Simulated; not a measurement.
# CaC2: the cost of one run

Computed with an electronic-structure code (DFT PBE, scalar-relativistic, plane waves, PAW, unless a step's input says otherwise).

1 further run of the same task is left out (it didn't finish).

## (1) The system as given

The structure is cubic, space group Fd-3m (No. 227). Conventional cell: a = 7.322 Å, b = 7.322 Å, c = 7.322 Å, α = 90.00°, β = 90.00°, γ = 90.00°. Ca (site symmetry -43m) has 12 C at 3.04 Å and 4 Ca at 3.17 Å as nearest neighbours. C (site symmetry -3m) has 6 C at 2.59 Å and 6 Ca at 3.04 Å as nearest neighbours.

Coordinates:

```
Ca C
1.0
     0.00000    3.66097    3.66097
     3.66097    0.00000    3.66097
     3.66097    3.66097    0.00000
Ca C
2 4
Direct
  0.75000 0.75000 0.75000
  0.50000 0.50000 0.50000
  0.12500 0.62500 0.12500
  0.12500 0.12500 0.62500
  0.62500 0.12500 0.12500
  0.12500 0.12500 0.12500
```

The cell is invented: species swapped into a database cell of TbIr2 (Fd-3m, No. 227), with Ca on the Tb sites and C on the Ir sites. Lengths come from tabulated atomic sizes and are only a guess.

## (2) The guess as it stands, on a coarse mesh

The input, input.yaml:

```yaml
crystal:
  lattice:
    - [0.0, 3.66097064, 3.66097064]
    - [3.66097064, 0.0, 3.66097064]
    - [3.66097064, 3.66097064, 0.0]
  atoms:
    - { symbol: Ca, position: [0.75, 0.75, 0.75] }
    - { symbol: Ca, position: [0.5, 0.5, 0.5] }
    - { symbol: C, position: [0.125, 0.625, 0.125] }
    - { symbol: C, position: [0.125, 0.125, 0.625] }
    - { symbol: C, position: [0.625, 0.125, 0.125] }
    - { symbol: C, position: [0.125, 0.125, 0.125] }
basis:
  ecutwfc: 420
kpoints:
  mp_grid: { grid: [4, 4, 4] }
hamiltonian:
  xc: pbe
scf:
  occupations: { method: gaussian, width: 0.1 }
  lower_state_search: "off"
output:
  forces: true
  stress: true
  eigenvalues: true
```

Started as:

```bash
$ dft run input.yaml --threads 1 --pin off --max-ram 2048MiB --backend cpu --events-out ev --progress --plain --runs-dir out
```

**Question.** How long does this run take on 1 thread of Arm Neoverse V1, shared host, and how much memory does it need?

About 1.7 s, with a peak of 0.31 GiB.
